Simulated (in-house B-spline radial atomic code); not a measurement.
**Og⁸⁺: excited configurations**

Wanted: excitation energies of Og⁸⁺ as differences of total energies (ΔSCF).

The numbers are computed with in-house B-spline radial atomic code version 1 (Dirac-Hartree-Fock, average of configuration, Fermi nucleus, basis-set limit), except any that are marked as measured or tabulated.

### Step 1. The system

```
element       : oganesson (Z = 118)
charge        : +8
electrons     : 110
configuration : [Rn] 5f14 6d9 7s1
Hamiltonian   : Dirac-Coulomb
nucleus       : Fermi, rms radius 6.135 fm
```

Outer shells as boxes (Hund's rule):

[Rn] 5f14 6d9 7s1
```
[Rn] core
5f [↑↓][↑↓][↑↓][↑↓][↑↓][↑↓][↑↓]
6d [↑↓][↑↓][↑↓][↑↓][↑ ]
7s [↑ ]
```

The boxes draw the filling by Hund's rule, which heavy ions in jj coupling don't follow; these runs average over all states of the configuration.

The configuration is taken from the isoelectronic series, and need not be the lowest at this charge.

Settings of the run:

```ini
Z = 118
electrons = 110.0
configuration = [Rn] 5f14 6d9 7s1
hamiltonian = dirac
method = hf
spin_polarised = False
nucleus = fermi
rms_radius = 6.1351936736526005
mass_number = 295
atomic_mass = 295.216178
speed_of_light = 137.035999084
```

From the earlier run of the reference: total energy -54791.218907 hartree. Levels, eight at most:

| orbital | occupation | energy (eV) | <r> (bohr) |
| --- | --- | --- | --- |
| 6s1/2 | 2 | -343.37 | 0.8108 |
| 6p1/2 | 2 | -291.01 | 0.8483 |
| 5f5/2 | 6 | -277.47 | 0.6048 |
| 5f7/2 | 8 | -267.40 | 0.6183 |
| 6p3/2 | 4 | -211.75 | 1.041 |
| 6d3/2 | 3.6 | -143.30 | 1.196 |
| 6d5/2 | 5.4 | -135.72 | 1.258 |
| 7s1/2 | 1 | -121.26 | 1.620 |

### Step 2. Run with [Rn] 5f12 5g1 6d9 7s1 9f1

The settings differ from step 1 so:

```diff
@@ -2,3 +2,3 @@
 electrons = 110.0
-configuration = [Rn] 5f14 6d9 7s1
+configuration = [Rn] 5f12 5g1 6d9 7s1 9f1
 hamiltonian = dirac
```

Main fields of the result record, rounded:

```text
status: converged
iterations: 10
energy [hartree]: {"total": -54774.3601938, "kinetic": 83604.869589, "nuclear": -156171.270285, "coulomb": 18532.9636345, "exact_exchange": -740.923131887}
breit [hartree]: {"gaunt": 109.8509, "retardation": -10.8567, "frequency_dependence": -3.194809}
qed [hartree]: {"uehling": -46.84365, "wichmann_kroll": 3.025532}
recoil [hartree]: 0.04427339
orbitals [hartree, bohr; first row names the columns]:
  - ["name", "occ", "eps", "<r>"]
  - ["1s1/2", 2.0, -8190.4148, 0.0088238]
  - ["2s1/2", 2.0, -1723.9686, 0.036121]
  - ["2p1/2", 2.0, -1686.8907, 0.027434]
  - ["2p3/2", 4.0, -1143.7408, 0.041969]
  - ["3s1/2", 2.0, -476.39677, 0.096756]
  - ["3p1/2", 2.0, -456.93177, 0.088792]
  - ["3p3/2", 4.0, -323.53148, 0.11463]
  - ["3d3/2", 4.0, -291.85088, 0.097513]
  - ["3d5/2", 6.0, -270.87672, 0.10429]
  - ["4s1/2", 2.0, -146.08783, 0.2079]
  - ["4p1/2", 2.0, -136.13522, 0.20274]
  - ["4p3/2", 4.0, -97.102457, 0.24837]
  - ["4d3/2", 4.0, -81.351425, 0.23931]
  - ["4d5/2", 6.0, -75.428816, 0.25102]
  - ["5s1/2", 2.0, -44.830682, 0.40904]
  - ["5p1/2", 2.0, -40.11456, 0.41304]
  - ["5p3/2", 4.0, -28.507164, 0.49753]
  - ["4f5/2", 6.0, -54.882437, 0.23014]
  - ["4f7/2", 8.0, -53.129987, 0.23555]
  - ["5d3/2", 4.0, -21.454196, 0.51958]
  - ["5d5/2", 6.0, -19.841666, 0.54308]
  - ["6s1/2", 2.0, -13.517718, 0.80136]
  - ["6p1/2", 2.0, -11.561504, 0.83643]
  - ["6p3/2", 4.0, -8.5230178, 1.02]
  - ["5f5/2", 5.1429, -11.293582, 0.59613]
  - ["5f7/2", 6.8571, -10.914443, 0.6089]
  - ["5g7/2", 0.44444, -2.8431605, 0.99179]
  - ["5g9/2", 0.55556, -2.8213057, 1.0107]
  - ["6d3/2", 3.6, -5.9197015, 1.1583]
  - ["6d5/2", 5.4, -5.6130502, 1.2155]
  - ["7s1/2", 1.0, -4.933462, 1.5674]
  - ["9f5/2", 0.42857, -0.84980863, 7.345]
  - ["9f7/2", 0.57143, -0.84513429, 7.3911]
sum_r [bohr^k]: {"-1": 1325.058, "1": 53.94352, "2": 99.22009}
energy_minus_base [hartree]: 16.8587128
```

Wall time 2.9 s (1 thread, shared host).

energy_minus_base is the energy less that of the reference run.

### Step 3. Configuration [Rn] 5f14 6d8 8s1 9s1

The settings differ from step 2 so:

```diff
@@ -2,3 +2,3 @@
 electrons = 110.0
-configuration = [Rn] 5f12 5g1 6d9 7s1 9f1
+configuration = [Rn] 5f14 6d8 8s1 9s1
 hamiltonian = dirac
```

Result record:

```text
status: converged
iterations: 12
energy [hartree]: {"total": -54785.4853036, "kinetic": 83609.9548087, "nuclear": -156243.727925, "coulomb": 18592.2419675, "exact_exchange": -743.954154784}
breit [hartree]: {"gaunt": 109.8375, "retardation": -10.85452, "frequency_dependence": -3.19373}
qed [hartree]: {"uehling": -46.83792, "wichmann_kroll": 3.025185}
recoil [hartree]: 0.04427045
orbitals [hartree, bohr; first row names the columns]:
  - ["name", "occ", "eps", "<r>"]
  - ["1s1/2", 2.0, -8189.7622, 0.0088238]
  - ["2s1/2", 2.0, -1723.2637, 0.036121]
  - ["2p1/2", 2.0, -1686.2015, 0.027433]
  - ["2p3/2", 4.0, -1143.0261, 0.041968]
  - ["3s1/2", 2.0, -475.64152, 0.096758]
  - ["3p1/2", 2.0, -456.18167, 0.088794]
  - ["3p3/2", 4.0, -322.78792, 0.11464]
  - ["3d3/2", 4.0, -291.10667, 0.09752]
  - ["3d5/2", 6.0, -270.13173, 0.1043]
  - ["4s1/2", 2.0, -145.40852, 0.20796]
  - ["4p1/2", 2.0, -135.45467, 0.2028]
  - ["4p3/2", 4.0, -96.455322, 0.24848]
  - ["4d3/2", 4.0, -80.697619, 0.23946]
  - ["4d5/2", 6.0, -74.782396, 0.25119]
  - ["5s1/2", 2.0, -44.284775, 0.40984]
  - ["5p1/2", 2.0, -39.582286, 0.41399]
  - ["5p3/2", 4.0, -28.052302, 0.49941]
  - ["4f5/2", 6.0, -54.226927, 0.23008]
  - ["4f7/2", 8.0, -52.477825, 0.23548]
  - ["5d3/2", 4.0, -21.047414, 0.52241]
  - ["5d5/2", 6.0, -19.454069, 0.54637]
  - ["6s1/2", 2.0, -13.269969, 0.80834]
  - ["6p1/2", 2.0, -11.336389, 0.84411]
  - ["6p3/2", 4.0, -8.3750157, 1.0292]
  - ["5f5/2", 6.0, -10.881158, 0.60353]
  - ["5f7/2", 8.0, -10.510643, 0.61697]
  - ["6d3/2", 3.2, -5.8443291, 1.1726]
  - ["6d5/2", 4.8, -5.5517002, 1.2293]
  - ["8s1/2", 1.0, -2.3884878, 2.5639]
  - ["9s1/2", 1.0, -1.7258109, 4.6317]
sum_r [bohr^k]: {"-1": 1325.672, "1": 51.54331, "2": 64.12688}
energy_minus_base [hartree]: 5.73360298
```

Wall time 2.2 s (1 thread, shared host).

### Step 4. Run with [Xe] 4f14 5d9 5f14 6s2 6p5 6d9 7s1 9s1 9f1

The settings differ from step 3 so:

```diff
@@ -2,3 +2,3 @@
 electrons = 110.0
-configuration = [Rn] 5f14 6d8 8s1 9s1
+configuration = [Xe] 4f14 5d9 5f14 6s2 6p5 6d9 7s1 9s1 9f1
 hamiltonian = dirac
```

Result record:

```text
status: converged
iterations: 14
energy [hartree]: {"total": -54765.2262146, "kinetic": 83589.3857438, "nuclear": -156102.507317, "coulomb": 18487.8654297, "exact_exchange": -739.970071012}
breit [hartree]: {"gaunt": 109.7949, "retardation": -10.84829, "frequency_dependence": -3.192471}
qed [hartree]: {"uehling": -46.84306, "wichmann_kroll": 3.025441}
recoil [hartree]: 0.04431047
orbitals [hartree, bohr; first row names the columns]:
  - ["name", "occ", "eps", "<r>"]
  - ["1s1/2", 2.0, -8190.9842, 0.0088238]
  - ["2s1/2", 2.0, -1724.4588, 0.03612]
  - ["2p1/2", 2.0, -1687.4003, 0.027433]
  - ["2p3/2", 4.0, -1144.2088, 0.041967]
  - ["3s1/2", 2.0, -476.76782, 0.096753]
  - ["3p1/2", 2.0, -457.31026, 0.08879]
  - ["3p3/2", 4.0, -323.90072, 0.11463]
  - ["3d3/2", 4.0, -292.23056, 0.097515]
  - ["3d5/2", 6.0, -271.25106, 0.10429]
  - ["4s1/2", 2.0, -146.47832, 0.20793]
  - ["4p1/2", 2.0, -136.51988, 0.20278]
  - ["4p3/2", 4.0, -97.508601, 0.24843]
  - ["4d3/2", 4.0, -81.749471, 0.23966]
  - ["4d5/2", 6.0, -75.830909, 0.25142]
  - ["5s1/2", 2.0, -45.231112, 0.40908]
  - ["5p1/2", 2.0, -40.501484, 0.41337]
  - ["5p3/2", 4.0, -28.897986, 0.49838]
  - ["4f5/2", 6.0, -55.289489, 0.22993]
  - ["4f7/2", 8.0, -53.539205, 0.23534]
  - ["5d3/2", 3.6, -20.896127, 0.50012]
  - ["5d5/2", 5.4, -19.353548, 0.5239]
  - ["5f5/2", 6.0, -11.681276, 0.59651]
  - ["5f7/2", 8.0, -11.304266, 0.60931]
  - ["6s1/2", 2.0, -13.886299, 0.79962]
  - ["6p1/2", 1.6667, -11.975353, 0.83469]
  - ["6p3/2", 3.3333, -8.9339715, 1.0142]
  - ["6d3/2", 3.6, -7.3343589, 1.1669]
  - ["6d5/2", 5.4, -6.9518186, 1.2213]
  - ["7s1/2", 1.0, -5.1912643, 1.5389]
  - ["9s1/2", 1.0, -1.7215699, 4.2249]
  - ["9f5/2", 0.42857, -0.87742372, 7.1267]
  - ["9f7/2", 0.57143, -0.87232124, 7.173]
sum_r [bohr^k]: {"-1": 1324.475, "1": 56.50795, "2": 112.9683}
energy_minus_base [hartree]: 25.9926919
```

Run time: 3 s. Hardware: 1 thread, shared host.

### Step 5. Run with [Xe] 4f14 5d9 5f14 6s2 6p5 6d9 7s1 8s1 8p1

The settings differ from step 4 so:

```diff
@@ -2,3 +2,3 @@
 electrons = 110.0
-configuration = [Xe] 4f14 5d9 5f14 6s2 6p5 6d9 7s1 9s1 9f1
+configuration = [Xe] 4f14 5d9 5f14 6s2 6p5 6d9 7s1 8s1 8p1
 hamiltonian = dirac
```

Result record:

```text
status: converged
iterations: 20
energy [hartree]: {"total": -54767.4312325, "kinetic": 83592.5981634, "nuclear": -156139.839097, "coulomb": 18519.8730524, "exact_exchange": -740.063350831}
breit [hartree]: {"gaunt": 109.7989, "retardation": -10.8488, "frequency_dependence": -3.192578}
qed [hartree]: {"uehling": -46.84409, "wichmann_kroll": 3.025504}
recoil [hartree]: 0.04431138
orbitals [hartree, bohr; first row names the columns]:
  - ["name", "occ", "eps", "<r>"]
  - ["1s1/2", 2.0, -8190.6749, 0.0088238]
  - ["2s1/2", 2.0, -1724.1558, 0.03612]
  - ["2p1/2", 2.0, -1687.0958, 0.027433]
  - ["2p3/2", 4.0, -1143.9063, 0.041967]
  - ["3s1/2", 2.0, -476.46871, 0.096753]
  - ["3p1/2", 2.0, -457.01061, 0.08879]
  - ["3p3/2", 4.0, -323.60168, 0.11463]
  - ["3d3/2", 4.0, -291.93089, 0.097516]
  - ["3d5/2", 6.0, -270.95156, 0.10429]
  - ["4s1/2", 2.0, -146.18105, 0.20793]
  - ["4p1/2", 2.0, -136.22217, 0.20278]
  - ["4p3/2", 4.0, -97.211439, 0.24843]
  - ["4d3/2", 4.0, -81.45172, 0.23966]
  - ["4d5/2", 6.0, -75.533266, 0.25142]
  - ["5s1/2", 2.0, -44.936729, 0.40908]
  - ["5p1/2", 2.0, -40.206449, 0.41338]
  - ["5p3/2", 4.0, -28.60429, 0.49841]
  - ["4f5/2", 6.0, -54.991601, 0.22994]
  - ["4f7/2", 8.0, -53.241344, 0.23534]
  - ["5d3/2", 3.6, -20.610117, 0.50033]
  - ["5d5/2", 5.4, -19.068258, 0.52416]
  - ["5f5/2", 6.0, -11.388282, 0.59669]
  - ["5f7/2", 8.0, -11.01143, 0.6095]
  - ["6s1/2", 2.0, -13.600667, 0.79984]
  - ["6p1/2", 1.6667, -11.688856, 0.83491]
  - ["6p3/2", 3.3333, -8.6520742, 1.0151]
  - ["6d3/2", 3.6, -7.0474255, 1.169]
  - ["6d5/2", 5.4, -6.6659193, 1.2239]
  - ["7s1/2", 1.0, -4.7465041, 1.4556]
  - ["8s1/2", 1.0, -2.8030598, 2.8865]
  - ["8p1/2", 0.33333, -2.2703844, 2.9983]
  - ["8p3/2", 0.66667, -1.9803534, 3.4021]
sum_r [bohr^k]: {"-1": 1324.792, "1": 51.23099, "2": 56.59829}
energy_minus_base [hartree]: 23.7876741
```

It took 3.5 s on 1 thread, shared host.

### Step 6. Run with [Rn] 5f13 5g1 6d9 9d1

The settings differ from step 5 so:

```diff
@@ -2,3 +2,3 @@
 electrons = 110.0
-configuration = [Xe] 4f14 5d9 5f14 6s2 6p5 6d9 7s1 8s1 8p1
+configuration = [Rn] 5f13 5g1 6d9 9d1
 hamiltonian = dirac
```

Result record:

```text
status: converged
iterations: 10
energy [hartree]: {"total": -54780.1254991, "kinetic": 83604.1396647, "nuclear": -156228.838504, "coulomb": 18587.5091548, "exact_exchange": -742.935814372}
breit [hartree]: {"gaunt": 109.8355, "retardation": -10.85462, "frequency_dependence": -3.194386}
qed [hartree]: {"uehling": -46.83589, "wichmann_kroll": 3.025076}
recoil [hartree]: 0.04426853
orbitals [hartree, bohr; first row names the columns]:
  - ["name", "occ", "eps", "<r>"]
  - ["1s1/2", 2.0, -8189.8775, 0.0088238]
  - ["2s1/2", 2.0, -1723.3897, 0.036121]
  - ["2p1/2", 2.0, -1686.3246, 0.027434]
  - ["2p3/2", 4.0, -1143.1572, 0.041968]
  - ["3s1/2", 2.0, -475.78414, 0.096757]
  - ["3p1/2", 2.0, -456.32462, 0.088792]
  - ["3p3/2", 4.0, -322.92467, 0.11463]
  - ["3d3/2", 4.0, -291.24592, 0.097515]
  - ["3d5/2", 6.0, -270.27058, 0.10429]
  - ["4s1/2", 2.0, -145.50251, 0.20793]
  - ["4p1/2", 2.0, -135.55244, 0.20276]
  - ["4p3/2", 4.0, -96.533268, 0.24842]
  - ["4d3/2", 4.0, -80.781235, 0.23938]
  - ["4d5/2", 6.0, -74.861583, 0.2511]
  - ["5s1/2", 2.0, -44.30778, 0.40952]
  - ["5p1/2", 2.0, -39.603458, 0.41355]
  - ["5p3/2", 4.0, -28.037522, 0.49857]
  - ["4f5/2", 6.0, -54.312136, 0.23022]
  - ["4f7/2", 8.0, -52.560939, 0.23563]
  - ["5d3/2", 4.0, -21.013695, 0.5212]
  - ["5d5/2", 6.0, -19.411915, 0.54501]
  - ["6s1/2", 2.0, -13.173908, 0.80721]
  - ["6p1/2", 2.0, -11.24711, 0.84281]
  - ["6p3/2", 4.0, -8.2733255, 1.0286]
  - ["5f5/2", 5.5714, -10.85938, 0.60081]
  - ["5f7/2", 7.4286, -10.485181, 0.61401]
  - ["5g7/2", 0.44444, -2.5364497, 1.1364]
  - ["5g9/2", 0.55556, -2.5218901, 1.16]
  - ["6d3/2", 3.6, -5.7197854, 1.1747]
  - ["6d5/2", 5.4, -5.4257819, 1.2333]
  - ["9d3/2", 0.4, -1.0857758, 5.9722]
  - ["9d5/2", 0.6, -1.0654283, 6.0919]
sum_r [bohr^k]: {"-1": 1325.546, "1": 52.1038, "2": 77.76864}
energy_minus_base [hartree]: 11.0934075
```

Run time: 2.8 s. Hardware: 1 thread, shared host.

Radial density 4πr²n(r) and radial functions P(r) = rR(r):

| r (bohr) | 4πr²n | 5g9/2 | 6d5/2 | 9d5/2 |
| --- | --- | --- | --- | --- |
| 0.00161 | 153.1 | 0.0000 | 0.0001 | 0.0000 |
| 0.00265 | 203.1 | 0.0000 | 0.0004 | 0.0001 |
| 0.00436 | 230.7 | 0.0000 | 0.0016 | 0.0004 |
| 0.00719 | 214.9 | 0.0000 | 0.0059 | 0.0014 |
| 0.0118 | 186.2 | 0.0000 | 0.0204 | 0.0050 |
| 0.0195 | 216.4 | 0.0000 | 0.0641 | 0.0158 |
| 0.0322 | 236.3 | 0.0004 | 0.1648 | 0.0407 |
| 0.0531 | 204.6 | 0.0032 | 0.2933 | 0.0722 |
| 0.0874 | 246.8 | 0.0203 | 0.2162 | 0.0527 |
| 0.144 | 176.5 | 0.0965 | -0.2552 | -0.0638 |
| 0.238 | 170.0 | 0.3174 | -0.2745 | -0.0641 |
| 0.392 | 85.12 | 0.6704 | 0.5418 | 0.1344 |
| 0.645 | 56.44 | 0.8880 | -0.0038 | -0.0352 |
| 1.06 | 24.36 | 0.8031 | -1.0654 | -0.1903 |
| 1.75 | 3.889 | 0.5340 | -0.6001 | 0.2654 |
| 2.89 | 0.09044 | 0.1929 | -0.0613 | -0.1367 |
| 4.76 | 0.002999 | 0.0168 | -0.0005 | 0.0188 |
| 7.85 | 0.1640 | 0.0001 | 0.0000 | 0.4138 |
| 12.9 | 0.0001160 | 0.0000 | 0.0000 | 0.0115 |
| 21.3 | 8.068e-10 | 0.0000 | 0.0000 | 0.0000 |

Clear maxima of the radial density (full grid of the record): 0.0044, 0.025, 0.087, 0.18, 3.7, 6.1 bohr.

### Step 7. [Rn] 5f13 6d9 6f1 8s1

The settings differ from step 6 so:

```diff
@@ -2,3 +2,3 @@
 electrons = 110.0
-configuration = [Rn] 5f13 5g1 6d9 9d1
+configuration = [Rn] 5f13 6d9 6f1 8s1
 hamiltonian = dirac
```

Result record:

```text
status: converged
iterations: 9
energy [hartree]: {"total": -54782.1427501, "kinetic": 83608.0136848, "nuclear": -156232.31085, "coulomb": 18585.0242799, "exact_exchange": -742.869864588}
breit [hartree]: {"gaunt": 109.8476, "retardation": -10.85633, "frequency_dependence": -3.194442}
qed [hartree]: {"uehling": -46.83797, "wichmann_kroll": 3.025197}
recoil [hartree]: 0.04427373
orbitals [hartree, bohr; first row names the columns]:
  - ["name", "occ", "eps", "<r>"]
  - ["1s1/2", 2.0, -8189.8611, 0.0088238]
  - ["2s1/2", 2.0, -1723.383, 0.036121]
  - ["2p1/2", 2.0, -1686.3148, 0.027434]
  - ["2p3/2", 4.0, -1143.1516, 0.041968]
  - ["3s1/2", 2.0, -475.79588, 0.096759]
  - ["3p1/2", 2.0, -456.33314, 0.088795]
  - ["3p3/2", 4.0, -322.94233, 0.11464]
  - ["3d3/2", 4.0, -291.25783, 0.09752]
  - ["3d5/2", 6.0, -270.28478, 0.10429]
  - ["4s1/2", 2.0, -145.55055, 0.20794]
  - ["4p1/2", 2.0, -135.59781, 0.20278]
  - ["4p3/2", 4.0, -96.588134, 0.24845]
  - ["4d3/2", 4.0, -80.832806, 0.23941]
  - ["4d5/2", 6.0, -74.915345, 0.25113]
  - ["5s1/2", 2.0, -44.377208, 0.40945]
  - ["5p1/2", 2.0, -39.670145, 0.41348]
  - ["5p3/2", 4.0, -28.097074, 0.49829]
  - ["4f5/2", 6.0, -54.359879, 0.23025]
  - ["4f7/2", 8.0, -52.610005, 0.23567]
  - ["5d3/2", 4.0, -21.066559, 0.5207]
  - ["5d5/2", 6.0, -19.461753, 0.54437]
  - ["6s1/2", 2.0, -13.185406, 0.80471]
  - ["6p1/2", 2.0, -11.247773, 0.83998]
  - ["6p3/2", 4.0, -8.2429942, 1.0236]
  - ["5f5/2", 5.5714, -10.892198, 0.59893]
  - ["5f7/2", 7.4286, -10.51646, 0.61194]
  - ["6d3/2", 3.6, -5.6696602, 1.1664]
  - ["6d5/2", 5.4, -5.3687064, 1.2242]
  - ["6f5/2", 0.42857, -3.0136719, 1.6923]
  - ["6f7/2", 0.57143, -2.9893767, 1.7171]
  - ["8s1/2", 1.0, -2.4177785, 2.8772]
sum_r [bohr^k]: {"-1": 1325.575, "1": 49.35262, "2": 47.46364}
energy_minus_base [hartree]: 9.07615645
```

Run time: 2.1 s. Hardware: 1 thread, shared host.

### Step 8. All configurations in order

| net move | configuration | energy above the reference (eV) | largest <r> (bohr) |
| --- | --- | --- | --- |
| 6d, 7s → 8s, 9s | [Rn] 5f14 6d8 8s1 9s1 | 156.02 | 4.63 |
| 5f, 7s → 6f, 8s | [Rn] 5f13 6d9 6f1 8s1 | 246.97 | 2.88 |
| 5f, 7s → 5g, 9d | [Rn] 5f13 5g1 6d9 9d1 | 301.87 | 6.09 |
| 2×5f → 5g, 9f | [Rn] 5f12 5g1 6d9 7s1 9f1 | 458.75 | 7.39 |
| 5d, 6p → 8p, 8s | [Xe] 4f14 5d9 5f14 6s2 6p5 6d9 7s1 8s1 8p1 | 647.30 | 3.40 |
| 5d, 6p → 9f, 9s | [Xe] 4f14 5d9 5f14 6s2 6p5 6d9 7s1 9s1 9f1 | 707.30 | 7.17 |

The lowest of them is 6d, 7s → 8s, 9s at 156.02 eV and the highest 5d, 6p → 9f, 9s at 707.30 eV. Koopmans' estimate of the ionisation threshold is 121.26 eV; 6 configurations exceed it by over 2 % and could autoionise. Two partly filled shells share a symmetry and can mix in the average, which may lower the energy, for: 6d, 7s → 8s, 9s; 5f, 7s → 6f, 8s; 5f, 7s → 5g, 9d; 2×5f → 5g, 9f; 5d, 6p → 8p, 8s; 5d, 6p → 9f, 9s. These are averages over configurations, without correlation, not spectroscopic levels.
